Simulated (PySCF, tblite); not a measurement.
# C8H16FP: infrared bands and NMR shifts in gas and solvents

Aim: compute the infrared bands and NMR shifts of C8H16FP (`C[C@@H]1CCP(C)[C@@H](C)[C@H]1F`), and see what a dielectric continuum does where one was used.

The runs use tblite 0.8.0 and PySCF 2.14.0, with density-fitted response routines of our own; the level of theory stands in each step. All values are computed, except where a source is named. Atoms are numbered from 0 throughout.

**1. Starting geometry**

26 atoms, charge 0, multiplicity 1; geometry from: force field or distance geometry start.

Bonds of the start (Å): C0–C1 1.54, C1–C2 1.55, C2–C3 1.51, C3–P4 1.83, P4–C5 1.82, P4–C6 1.87, C6–C7 1.53, C6–C8 1.54, C8–F9 1.36, C8–C1 1.54, C0–H10 1.10, C0–H11 1.10, C0–H12 1.09, C1–H13 1.09, C2–H14 1.10, C2–H15 1.09, C3–H16 1.10, C3–H17 1.10, C5–H18 1.09, C5–H19 1.10, C5–H20 1.10, C6–H21 1.10, C7–H22 1.09, C7–H23 1.09, C7–H24 1.09, C8–H25 1.11.

**2. Relaxing the molecule with GFN2-xTB**

The job: settings as JSON, then the geometry in Å.

```
{"job": {"kind": "relax", "xc": "GFN2-xTB", "basis": "xTB"}, "charge": 0, "multiplicity": 1}
C     -2.018000    -0.030600     1.469400
C     -1.827400    -0.055800    -0.056300
C     -1.322400    -1.444500    -0.526200
C      0.085600    -1.789400    -0.092500
P      1.314100    -0.622600    -0.785100
C      2.705000    -0.861100     0.369200
C      0.572400     0.964000    -0.138100
C      1.368200     2.169600    -0.646500
C     -0.910300     1.085100    -0.524900
F     -1.024300     1.162700    -1.882000
H     -2.463200     0.928200     1.776000
H     -2.721200    -0.821300     1.784500
H     -1.098100    -0.160400     2.033500
H     -2.803400     0.094300    -0.509800
H     -2.022200    -2.204400    -0.159300
H     -1.397900    -1.474900    -1.613300
H      0.334300    -2.804100    -0.424500
H      0.146200    -1.816800     1.008800
H      3.143200    -1.853400     0.249100
H      2.399400    -0.759000     1.420700
H      3.494700    -0.119100     0.188000
H      0.645600     0.951400     0.960300
H      1.350900     2.233500    -1.732400
H      0.934700     3.090100    -0.259000
H      2.411900     2.126600    -0.332700
H     -1.318700     2.034600    -0.133200
```

The run is started by

```sh
> OMP_NUM_THREADS=1 python probes_run.py task.json out
```

The driver reads the jobs from task.json and runs them one after another.

The log of the run:

```text
step      E/eV     max force
  0    -885.81720    1.407
  1    -885.88818    0.639
  2    -885.90355    0.194
  3    -885.90976    0.175
  4    -885.91459    0.174
  5    -885.91890    0.200
  6    -885.92258    0.146
  7    -885.92540    0.116
  8    -885.92766    0.107
  9    -885.92973    0.139
 10    -885.93158    0.120
 11    -885.93297    0.101
 12    -885.93398    0.094
 13    -885.93477    0.075
 14    -885.93541    0.055
 15    -885.93587    0.044
 16    -885.93621    0.038
 17    -885.93648    0.037
 18    -885.93675    0.036
 19    -885.93703    0.036
 20    -885.93730    0.039
 21    -885.93761    0.042
 22    -885.93798    0.050
 23    -885.93843    0.041
 24    -885.93891    0.047
 25    -885.93936    0.038
 26    -885.93972    0.039
 27    -885.93998    0.034
 28    -885.94019    0.029
 29    -885.94039    0.032
 30    -885.94060    0.029
 31    -885.94082    0.035
 32    -885.94104    0.039
 33    -885.94126    0.034
 34    -885.94149    0.035
 35    -885.94176    0.035
 36    -885.94201    0.032
 37    -885.94222    0.034
 38    -885.94241    0.028
 39    -885.94261    0.035
 40    -885.94281    0.033
 41    -885.94297    0.027
 42    -885.94310    0.029
 43    -885.94323    0.029
 44    -885.94338    0.036
 45    -885.94354    0.034
 46    -885.94371    0.032
 47    -885.94388    0.031
 48    -885.94408    0.035
 49    -885.94429    0.044
 50    -885.94448    0.038
 51    -885.94463    0.030
 52    -885.94474    0.019
 53    -885.94483    0.019
 54    -885.94490    0.018
 55    -885.94496    0.017
 56    -885.94502    0.015
 57    -885.94508    0.020
 58    -885.94515    0.018
 59    -885.94521    0.014
 60    -885.94526    0.015
 61    -885.94530    0.016
 62    -885.94535    0.016
 63    -885.94539    0.013
 64    -885.94542    0.013
 65    -885.94545    0.013
 66    -885.94548    0.014
 67    -885.94550    0.011
 68    -885.94552    0.009
```

Relaxation path: (not every step is listed)

```
step  energy from step 0 (eV)  largest force (eV/Å)
   0                   0.0000                1.4070
   1                  -0.0710                0.6386
   2                  -0.0864                0.1940
   3                  -0.0926                0.1747
   4                  -0.0974                0.1739
   5                  -0.1017                0.2004
   6                  -0.1054                0.1465
   7                  -0.1082                0.1164
   8                  -0.1105                0.1069
  13                  -0.1176                0.0750
  18                  -0.1196                0.0360
  23                  -0.1212                0.0411
  28                  -0.1230                0.0291
  33                  -0.1241                0.0344
  38                  -0.1252                0.0284
  43                  -0.1260                0.0290
  48                  -0.1269                0.0349
  53                  -0.1276                0.0193
  58                  -0.1280                0.0183
  63                  -0.1282                0.0129
  64                  -0.1282                0.0131
  65                  -0.1283                0.0131
  66                  -0.1283                0.0145
  67                  -0.1283                0.0110
  68                  -0.1283                0.0088
```

Close pairs (by a distance rule), those that changed most:

```
  bond  before (Å)  after (Å)  change (Å)
 C3–P4       1.830      1.862      +0.031
 P4–C5       1.823      1.854      +0.031
 C8–F9       1.364      1.388      +0.024
 C1–C2       1.551      1.533      -0.017
C0–H11       1.104      1.087      -0.017
C0–H10       1.101      1.088      -0.013
 C6–C8       1.537      1.526      -0.011
 C2–C3       1.513      1.524      +0.011
```

The final coordinates are the input of the step that follows.

**3. Infrared spectrum with GFN2-xTB**

The job: settings as JSON, then the geometry in Å.

```
{"job": {"kind": "ir", "xc": "GFN2-xTB", "basis": "xTB"}, "charge": 0, "multiplicity": 1}
C     -2.040195     0.018019     1.459763
C     -1.820019    -0.075634    -0.048039
C     -1.326410    -1.457246    -0.493398
C      0.099047    -1.773898    -0.056165
P      1.299002    -0.608504    -0.873038
C      2.714097    -0.843862     0.301203
C      0.561363     0.936339    -0.104731
C      1.338714     2.175448    -0.537758
C     -0.893642     1.036959    -0.552701
F     -0.919934     1.013271    -1.939924
H     -2.405284     1.007157     1.728542
H     -2.780346    -0.716062     1.769497
H     -1.125197    -0.168686     2.014924
H     -2.788300     0.093524    -0.535965
H     -2.010078    -2.214941    -0.101116
H     -1.372074    -1.498819    -1.584219
H      0.356034    -2.788693    -0.373162
H      0.201569    -1.727040     1.031379
H      3.089611    -1.858542     0.182425
H      2.413283    -0.688772     1.336665
H      3.516923    -0.154190     0.049360
H      0.584611     0.852500     0.987469
H      1.272368     2.294648    -1.617080
H      0.935315     3.069763    -0.063229
H      2.387827     2.082824    -0.264858
H     -1.309331     2.017051    -0.272253
```

The log of the run:

```text
mode    cm-1     km/mol
  1      73.0      0.27
  2      98.6      1.33
  3     163.6      0.38
  4     178.9      1.22
  5     192.0      0.11
  6     195.5      0.21
  7     208.6      1.19
  8     224.0      0.51
  9     243.8      2.99
 10     267.9      0.09
 11     287.0      0.43
 12     345.9      1.28
 13     357.5      1.14
 14     399.5      1.63
 15     480.9      3.67
 16     547.3      2.94
 17     640.2      1.63
 18     685.0     13.71
 19     701.2     12.61
 20     731.3     43.43
 21     799.7      8.04
 22     859.0      3.12
 23     864.1     31.50
 24     875.6     12.18
 25     917.4     23.00
 26     945.4      2.66
 27     969.5     47.54
 28     993.0     25.71
 29    1017.2      5.01
 30    1019.9      8.97
 31    1069.1      1.59
 32    1072.2      8.33
 33    1097.2      2.59
 34    1113.7      6.16
 35    1161.3      0.47
 36    1172.5      5.48
 37    1187.7      3.33
 38    1219.1      6.38
 39    1260.5      0.83
 40    1272.8      2.60
 41    1288.7     10.18
 42    1299.5     10.76
 43    1322.2      0.28
 44    1334.7      9.00
 45    1342.5      1.14
 46    1356.1      0.92
 47    1410.8      2.62
 48    1414.3      6.00
 49    1444.1      1.50
 50    1449.2      1.11
 51    1463.1      4.17
 52    1480.3      1.28
 53    1494.6      2.25
 54    1495.6      3.90
 55    1502.5      3.96
 56    1505.1      1.18
 57    2866.4     69.14
 58    2905.4     20.73
 59    2919.6     42.02
 60    2932.3     26.12
 61    2949.6     24.29
 62    2956.5     62.60
 63    2981.1     19.44
 64    2983.3     24.26
 65    3003.2     48.84
 66    3012.8     17.86
 67    3019.1     10.34
 68    3028.1     30.47
 69    3029.6     40.38
 70    3036.6     39.66
 71    3037.9     10.30
 72    3047.9     27.31
```

Which atoms move in the most intense modes:

```
cm⁻¹  km/mol                       atoms
 731    43.4            C5 45 %, P4 36 %
 970    47.5  C8 24 %, F9 16 %, H24 12 %
2866    69.1                    H25 93 %
2920    42.0                    H13 92 %
2956    62.6          H14 69 %, H16 13 %
3003    48.8                    H23 91 %
3030    40.4                    H10 85 %
3037    39.7          H11 76 %, H12 14 %
```

**4. Geometry optimisation at PBE0-D3(BJ)/def2-SVP**

The job: settings as JSON, then the geometry in Å.

```
{"job": {"xc": "PBE0", "basis": "def2-SVP", "d3": "d3bj", "grid": 1, "shake": 0.01, "kind": "geom"}, "charge": 0, "multiplicity": 1}
C     -2.019790    -0.007540     1.463940
C     -1.825700    -0.080160    -0.050190
C     -1.346610    -1.459570    -0.502050
C      0.132280    -1.771640    -0.059690
P      1.296190    -0.615180    -0.883590
C      2.710190    -0.839040     0.298820
C      0.570940     0.934340    -0.104490
C      1.354170     2.180900    -0.542810
C     -0.895470     1.042360    -0.533350
F     -0.922630     1.010840    -1.929900
H     -2.414150     1.004240     1.737370
H     -2.774540    -0.715150     1.776200
H     -1.153480    -0.158470     2.005330
H     -2.804990     0.096290    -0.528960
H     -2.014530    -2.225710    -0.100850
H     -1.372600    -1.484760    -1.576740
H      0.357970    -2.777580    -0.375220
H      0.192310    -1.721200     1.037200
H      3.087460    -1.866370     0.184720
H      2.388340    -0.681870     1.341580
H      3.500530    -0.153580     0.039720
H      0.592180     0.832160     0.978320
H      1.279460     2.306210    -1.638660
H      0.930330     3.073040    -0.069320
H      2.403730     2.070910    -0.261310
H     -1.319820     2.031110    -0.272470
```

The log of the run:

```text
step   0  E = -754.70065926  max force = 0.045789
step   1  E = -754.70949545  max force = 0.012799
step   2  E = -754.71000962  max force = 0.003615
step   3  E = -754.71008560  max force = 0.000857
step   4  E = -754.71010535  max force = 0.001059
step   5  E = -754.71011930  max force = 0.000581
step   6  E = -754.71012404  max force = 0.000352
optimisation converged
```

Wall time 3.7 min (1 thread of Intel Xeon Platinum 8488C, shared host); peak memory 1 GiB.

Step by step:

```
step  energy from step 0 (eV)  largest force component (eV/Å)
   0                   0.0000                          2.3546
   1                  -0.2404                          0.6582
   2                  -0.2544                          0.1859
   3                  -0.2565                          0.0441
   4                  -0.2570                          0.0545
   5                  -0.2574                          0.0299
   6                  -0.2575                          0.0181
```

Close pairs (by a distance rule), those that changed most:

```
  bond  before (Å)  after (Å)  change (Å)
C0–H12       1.033      1.101      +0.068
 C2–C3       1.575      1.526      -0.049
C2–H15       1.075      1.102      +0.027
 C3–P4       1.836      1.860      +0.024
C3–H16       1.078      1.102      +0.024
C5–H20       1.078      1.100      +0.023
C0–H11       1.081      1.101      +0.020
C0–H10       1.120      1.101      -0.019
```

The next job starts from the end point, and lists it.

```
                         at the end point                value
  point group (found at 0.08 Å tolerance)                   C1
rotational constants (GHz, main isotopes)  1.385, 1.043, 0.809
                        dipole moment (D)                 2.71
```

**5. Nuclear shieldings: PBE0/pcSseg-1**

The job: settings as JSON, then the geometry in Å.

```
{"job": {"kind": "nmr", "xc": "PBE0", "basis": "pcSseg-1"}, "charge": 0, "multiplicity": 1}
C     -2.049325     0.159963     1.376374
C     -1.803469     0.007370    -0.120324
C     -1.383225    -1.410204    -0.524149
C     -0.011926    -1.819057     0.005683
P      1.320441    -0.742707    -0.720158
C      2.635192    -0.960764     0.562968
C      0.619948     0.909485    -0.169915
C      1.482020     2.056475    -0.682622
C     -0.822974     1.054818    -0.642453
F     -0.843362     1.009496    -2.028682
H     -2.391786     1.176968     1.623646
H     -2.827316    -0.542388     1.711953
H     -1.147556    -0.039310     1.975184
H     -2.753470     0.226407    -0.637697
H     -2.148955    -2.122595    -0.173781
H     -1.380463    -1.469589    -1.624868
H      0.209429    -2.861941    -0.274011
H      0.016021    -1.773973     1.108642
H      3.029368    -1.986570     0.497363
H      2.266049    -0.787963     1.587618
H      3.472648    -0.275179     0.364135
H      0.603471     0.928257     0.934589
H      1.487615     2.067194    -1.782129
H      1.094285     3.027592    -0.333052
H      2.522950     1.970979    -0.335933
H     -1.186764     2.060325    -0.355364
```

With the program's defaults for keys left out, this is: GIAO PBE0/pcSseg-1 NMR shielding, non-relativistic, gas phase.

The log of the run:

```text
coarse grid: 21320 points
cycle   1  E = -754.8718913772  dE =  9.471e-01  |g| = 6.143e-01  |ddm| = 4.471e+00
cycle   2  E = -754.8414800233  dE =  3.041e-02  |g| = 7.706e-01  |ddm| = 1.139e+00
cycle   3  E = -754.9544001970  dE = -1.129e-01  |g| = 7.410e-02  |ddm| = 6.379e-01
cycle   4  E = -754.9551208023  dE = -7.206e-04  |g| = 3.594e-02  |ddm| = 7.768e-02
cycle   5  E = -754.9553736870  dE = -2.529e-04  |g| = 6.693e-03  |ddm| = 3.721e-02
cycle   6  E = -754.9553831319  dE = -9.445e-06  |g| = 2.455e-03  |ddm| = 1.134e-02
final grid: 199152 points
cycle   7  E = -755.0259556413  dE = -9.615e-05  |g| = 1.303e-02  |ddm| = 5.487e-02
cycle   8  E = -755.0259246821  dE =  3.096e-05  |g| = 1.764e-02  |ddm| = 2.886e-02
cycle   9  E = -755.0259976511  dE = -7.297e-05  |g| = 1.714e-03  |ddm| = 1.730e-02
cycle  10  E = -755.0259981943  dE = -5.432e-07  |g| = 3.935e-04  |ddm| = 1.916e-03
cycle  11  E = -755.0259982207  dE = -2.640e-08  |g| = 1.010e-04  |ddm| = 3.539e-04
cycle  12  E = -755.0259982230  dE = -2.285e-09  |g| = 2.750e-05  |ddm| = 1.593e-04
cycle  13  E = -755.0259982232  dE = -1.678e-10  |g| = 6.162e-06  |ddm| = 3.013e-05
converged SCF energy = -755.0259982232

GIAO shielding tensors (ppm)
atom      isotropic    diamagn.    paramagn.     s11        s22        s33       span
  0 C      168.039     248.342     -80.304    151.881    166.543    185.692     33.811
  1 C      148.424     247.586     -99.162    139.907    150.251    155.116     15.209
  2 C      159.266     246.832     -87.566    149.168    161.943    166.687     17.518
  3 C      159.957     252.869     -92.912    146.446    157.375    176.051     29.605
  4 P      372.933     966.363    -593.430    337.139    373.447    408.214     71.075
  5 C      168.463     253.380     -84.918    153.560    164.122    187.706     34.145
  6 C      147.156     252.764    -105.608    125.597    156.095    159.777     34.180
  7 C      167.208     245.116     -77.908    148.809    165.869    186.947     38.138
  8 C       86.704     244.926    -158.221     57.903     76.589    125.620     67.718
  9 F      379.698     476.841     -97.142    365.776    376.376    396.944     31.168
 10 H       30.443      29.934       0.509     25.870     27.856     37.604     11.734
 11 H       30.410      29.276       1.134     25.922     27.280     38.028     12.106
 12 H       30.169      31.591      -1.422     25.586     31.414     33.506      7.919
 13 H       29.379      31.642      -2.263     25.407     27.018     35.713     10.306
 14 H       29.861      30.332      -0.471     24.415     27.690     37.477     13.062
 15 H       29.139      30.655      -1.516     25.886     26.891     34.640      8.754
 16 H       29.878      30.877      -0.999     24.626     27.770     37.236     12.610
 17 H       30.025      32.810      -2.785     26.376     29.904     33.795      7.419
 18 H       30.200      29.273       0.927     25.740     26.997     37.863     12.123
 19 H       30.620      31.826      -1.205     26.421     29.211     36.228      9.807
 20 H       30.055      30.074      -0.019     24.906     27.949     37.310     12.404
 21 H       30.160      34.718      -4.558     26.809     30.847     32.825      6.016
 22 H       29.740      29.308       0.432     25.341     28.370     35.511     10.170
 23 H       30.333      29.010       1.323     25.596     27.322     38.081     12.485
 24 H       30.234      29.722       0.512     24.270     29.762     36.669     12.399
 25 H       27.039      32.710      -5.671     24.406     26.700     30.012      5.605
```

Run time: 82 s. Hardware: 1 thread of Intel Xeon Platinum 8488C, shared host; peak memory 1.3 GiB.

Shifts follow as δ = σ(reference) − σ, with reference shieldings (ppm) from runs at the same level and on the same kind of geometry: ¹H TMS 31.27, ¹³C TMS 184.4, ¹⁹F CFCl3 177.2, ³¹P H3PO4 310.1. The references are single molecules in the gas phase, so shifts against H2O, NH3, PH3, H3PO4 or CFCl3 are not on the usual liquid scales and can be off by tens of ppm. Atoms listed in one row are averaged.

```
        atoms                                     environment  σ (ppm)  δ (ppm)  δ scaled to CDCl3
           C8                              sp3 CH bonded to F     86.7     97.7               94.4
           C6                              sp3 CH bonded to P    147.2     37.3               35.7
           C1                                sp3 CH in a ring    148.4     36.0               34.4
           C2                               sp3 CH2 in a ring    159.3     25.1               23.9
           C3                             sp3 CH2 bonded to P    160.0     24.5               23.2
           C7                                   methyl carbon    167.2     17.2               16.2
           C0                                   methyl carbon    168.0     16.4               15.4
           C5                       methyl carbon bonded to P    168.5     15.9               15.0
          H25               hydrogen on an sp3 CH bonded to F    27.04     4.23               4.22
          H15                hydrogen on an sp3 CH2 in a ring    29.14     2.13               2.23
          H13                 hydrogen on an sp3 CH in a ring    29.38     1.89               2.01
          H14                hydrogen on an sp3 CH2 in a ring    29.86     1.41               1.55
          H16              hydrogen on an sp3 CH2 bonded to P    29.88     1.39               1.53
          H17              hydrogen on an sp3 CH2 bonded to P    30.03     1.24               1.39
H22, H23, H24                     hydrogen on a methyl carbon    30.10     1.16               1.32
          H21               hydrogen on an sp3 CH bonded to P    30.16     1.11               1.27
H18, H19, H20         hydrogen on a methyl carbon bonded to P    30.29     0.98               1.14
H10, H11, H12                     hydrogen on a methyl carbon    30.34     0.93               1.09
           P4  phosphorus bonded to 3 C, in a 6-membered ring    372.9    -62.8                  –
           F9                       fluorine on an sp3 carbon    379.7   -202.5                  –
```

The scaled column applies a straight-line fit of computed shieldings to shifts measured in CDCl3, and one for carbons that bear F (root-mean-square error 0.21 ppm for H, 2.0 ppm for C).

Charges from the same density, by scheme (e):

```
atoms  Mulliken    IAO  Hirshfeld  ESP fit
   C0     -0.23  -0.41      -0.11    -0.71
   C1     -0.33  -0.12      -0.03     0.45
   C2     -0.17  -0.25      -0.07    -0.64
   C3     -0.43  -0.44      -0.12     0.14
   P4      0.36   0.48       0.14    -0.27
   C5     -0.49  -0.60      -0.17    -0.36
   C6     -0.52  -0.29      -0.08     0.28
   C7     -0.20  -0.41      -0.12    -0.50
   C8      0.26   0.18       0.06    -0.23
   F9     -0.33  -0.33      -0.10    -0.19
```

Mayer bond orders: C0–C1 1.02, C1–C2 1.01, C2–C3 1.03, C3–P4 0.94, P4–C5 0.97, P4–C6 0.90, C6–C7 1.03, C6–C8 0.97, C8–F9 0.85, C8–C1 1.01.

Ring of atoms C1, C2, C3, P4, C6, C8: NICS(0) -3.0, NICS(1) -2.5, NICS(1)zz 3.5 ppm (means of both faces).

(Part 1 of 2 ends here.)
